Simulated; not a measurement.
## Molecular dynamics of BW8C8F3

Input file:

```yaml
accuracy: low
crystal:
  lattice:
    - [5.7948, 0.0, 0.0]
    - [-2.8974, 5.018444, 0.0]
    - [0.0, 0.0, 18.24425]
  atoms:
    - { symbol: W, position: [0.0, 0.0, 0.0548118] }
    - { symbol: C, position: [0.3333333, 0.1666667, 0.1323568] }
    - { symbol: W, position: [0.0, 0.0, 0.2099017] }
    - { symbol: C, position: [0.3333333, 0.1666667, 0.2874467] }
    - { symbol: W, position: [0.0, 0.5, 0.0548118] }
    - { symbol: C, position: [0.3333333, 0.6666667, 0.1323568] }
    - { symbol: W, position: [0.0, 0.5, 0.2099017] }
    - { symbol: C, position: [0.3333333, 0.6666667, 0.2874467] }
    - { symbol: W, position: [0.5, 0.0, 0.0548118] }
    - { symbol: C, position: [0.8333333, 0.1666667, 0.1323568] }
    - { symbol: W, position: [0.5, 0.0, 0.2099017] }
    - { symbol: C, position: [0.8333333, 0.1666667, 0.2874467] }
    - { symbol: W, position: [0.5, 0.5, 0.0548118] }
    - { symbol: C, position: [0.8333333, 0.6666667, 0.1323568] }
    - { symbol: W, position: [0.5, 0.5, 0.2099017] }
    - { symbol: C, position: [0.8333333, 0.6666667, 0.2874467] }
    - { symbol: B, position: [-0.0239218, -0.0181454, 0.5382772] }
    - { symbol: F, position: [0.1907284, 0.2178236, 0.5490478] }
    - { symbol: F, position: [-0.259887, -0.039467, 0.5490478] }
    - { symbol: F, position: [-0.0026067, -0.2327927, 0.5490478] }
basis:
  ecutwfc: 420.0
kpoints:
  mp_grid: { grid: [3, 3, 1] }
hamiltonian:
  xc: pbesol
  pseudopotentials: { kind: paw, paw: { folder: soft_1 } }
scf:
  occupations: { method: fermi_dirac, width: 0.05 }
  lower_state_search: "off"
md:
  timestep: 1
  n_steps: 490
  ensemble: nve
  initial_velocities: zero
  seed: 375045
  initial_site_velocities:
    - { site: 16, velocity: [0.025804, 0.0, -0.070895] }
    - { site: 17, velocity: [0.025804, 0.0, -0.070895] }
    - { site: 18, velocity: [0.025804, 0.0, -0.070895] }
    - { site: 19, velocity: [0.025804, 0.0, -0.070895] }
  constraints: [{ sites: [0, 4, 8, 12] }]
```

Command:

```bash
$ dft run input.yaml --threads 4 --pin off --max-ram 10240MiB --backend cpu --events-out ev --progress --plain --runs-dir out
```

It starts from an unrelaxed structure (largest force component 5.58 eV/Å).

Output, in part (step lines):

```
md step     0: t =     0.00 fs  T =  9670.5 K  F+E_penalty+E_count = -86571.92990925 eV  E_kin = 20.000122 eV  conserved = -86551.92978695 eV  (14 SCF iters)
md step     1: t =     1.00 fs  T =  9696.3 K  F+E_penalty+E_count = -86571.98339594 eV  E_kin = 20.053492 eV  conserved = -86551.92990365 eV  (9 SCF iters)
md step     2: t =     2.00 fs  T =  9772.3 K  F+E_penalty+E_count = -86572.14089420 eV  E_kin = 20.210629 eV  conserved = -86551.93026542 eV  (9 SCF iters)
md step     3: t =     3.00 fs  T =  9895.6 K  F+E_penalty+E_count = -86572.39658455 eV  E_kin = 20.465689 eV  conserved = -86551.93089570 eV  (9 SCF iters)
md step     4: t =     4.00 fs  T = 10061.4 K  F+E_penalty+E_count = -86572.74040905 eV  E_kin = 20.808595 eV  conserved = -86551.93181417 eV  (10 SCF iters)
md step     5: t =     5.00 fs  T = 10262.7 K  F+E_penalty+E_count = -86573.15784619 eV  E_kin = 21.224816 eV  conserved = -86551.93303035 eV  (8 SCF iters)
md step     6: t =     6.00 fs  T = 10490.1 K  F+E_penalty+E_count = -86573.62983178 eV  E_kin = 21.695289 eV  conserved = -86551.93454280 eV  (6 SCF iters)
md step     7: t =     7.00 fs  T = 10732.5 K  F+E_penalty+E_count = -86574.13288478 eV  E_kin = 22.196560 eV  conserved = -86551.93632474 eV  (6 SCF iters)
[... lines left out ...]
md step   490: t =   490.00 fs  T =  6117.3 K  F+E_penalty+E_count = -86564.59130398 eV  E_kin = 12.651632 eV  conserved = -86551.93967213 eV  (13 SCF iters)
```

The steps, from the saved trajectory:

```
time (fs)  T (K)  potential energy less start (eV)  conserved less start (meV/atom)
      0.0   9670                             0.000                             0.00
     16.0  11385                            -3.561                            -0.76
     32.0  11237                            -3.255                            -0.73
     48.0   8873                             1.635                            -0.68
     64.0   5533                             8.548                            -0.43
     80.0   6519                             6.497                            -1.09
     96.0   6787                             5.950                            -0.66
    112.0   5748                             8.100                            -0.67
    128.0   5562                             8.485                            -0.60
    144.0   5636                             8.338                            -0.36
    160.0   5713                             8.175                            -0.43
    176.0   4905                             9.849                            -0.30
    192.0   6165                             7.225                            -1.24
    208.0   5156                             9.325                            -0.55
    224.0   5384                             8.855                            -0.46
    240.0   4036                            11.643                            -0.54
    256.0   5845                             7.879                            -1.63
    272.0   4720                            10.231                            -0.33
    288.0   5715                             8.141                            -1.95
    304.0   4582                            10.520                            -0.20
    320.0   7525                             4.413                            -1.25
    336.0   6910                             5.696                            -0.61
    352.0   6355                             6.839                            -0.88
    368.0   6765                             5.989                            -1.02
    384.0   5471                             8.672                            -0.64
    400.0   4004                            11.713                            -0.34
    416.0   6218                             7.127                            -0.64
    432.0   6445                             6.665                            -0.33
    448.0   7404                             4.656                            -1.54
    464.0   6116                             7.344                            -0.35
    480.0   5938                             7.714                            -0.29
```

The run went to its last step. The conserved energy stayed within 2.2 meV per atom of its start (net change -0.49 meV per atom), so there is no drift, though single steps change it by up to 38 meV in the whole system, a sign of fast motions only just resolved. A run of 0.49 ps of so small a system gives no equilibrium averages. Limits of this set-up: coarse k mesh, thin slab, slab without dipole correction, no dispersion correction for a molecule that may bind weakly, PAW files made for another functional, low accuracy level.

Mean squared displacements from the first frame to the last: W 0.07 Å², C 27.30 Å², B 10.62 Å², F 118.53 Å².

Last frame:

```xyz
20
Lattice="5.7948 0.0000 0.0000 -2.8974 5.0184 0.0000 0.0000 0.0000 18.2443" Properties=species:S:1:pos:R:3
W 0.000 0.000 1.000
C 1.217 0.779 2.643
W -0.020 0.069 4.354
C 6.555 1.746 5.576
W -1.449 2.509 1.000
C -0.012 3.584 2.274
W -1.564 2.591 3.840
C 7.702 6.736 14.913
W 2.897 0.000 1.000
C 4.344 0.767 2.444
W 2.949 0.284 4.184
C 2.082 4.925 6.185
W 1.449 2.509 1.000
C 2.883 3.315 2.276
W 1.327 2.466 3.884
C 1.120 4.345 5.338
B 0.589 0.744 6.744
F 12.968 7.443 13.818
F 1.694 0.498 7.753
F 9.534 1.559 16.605
```

The run took 44 min on 4 threads of Arm Neoverse V2, on a shared host, peak memory 1.6 GiB.
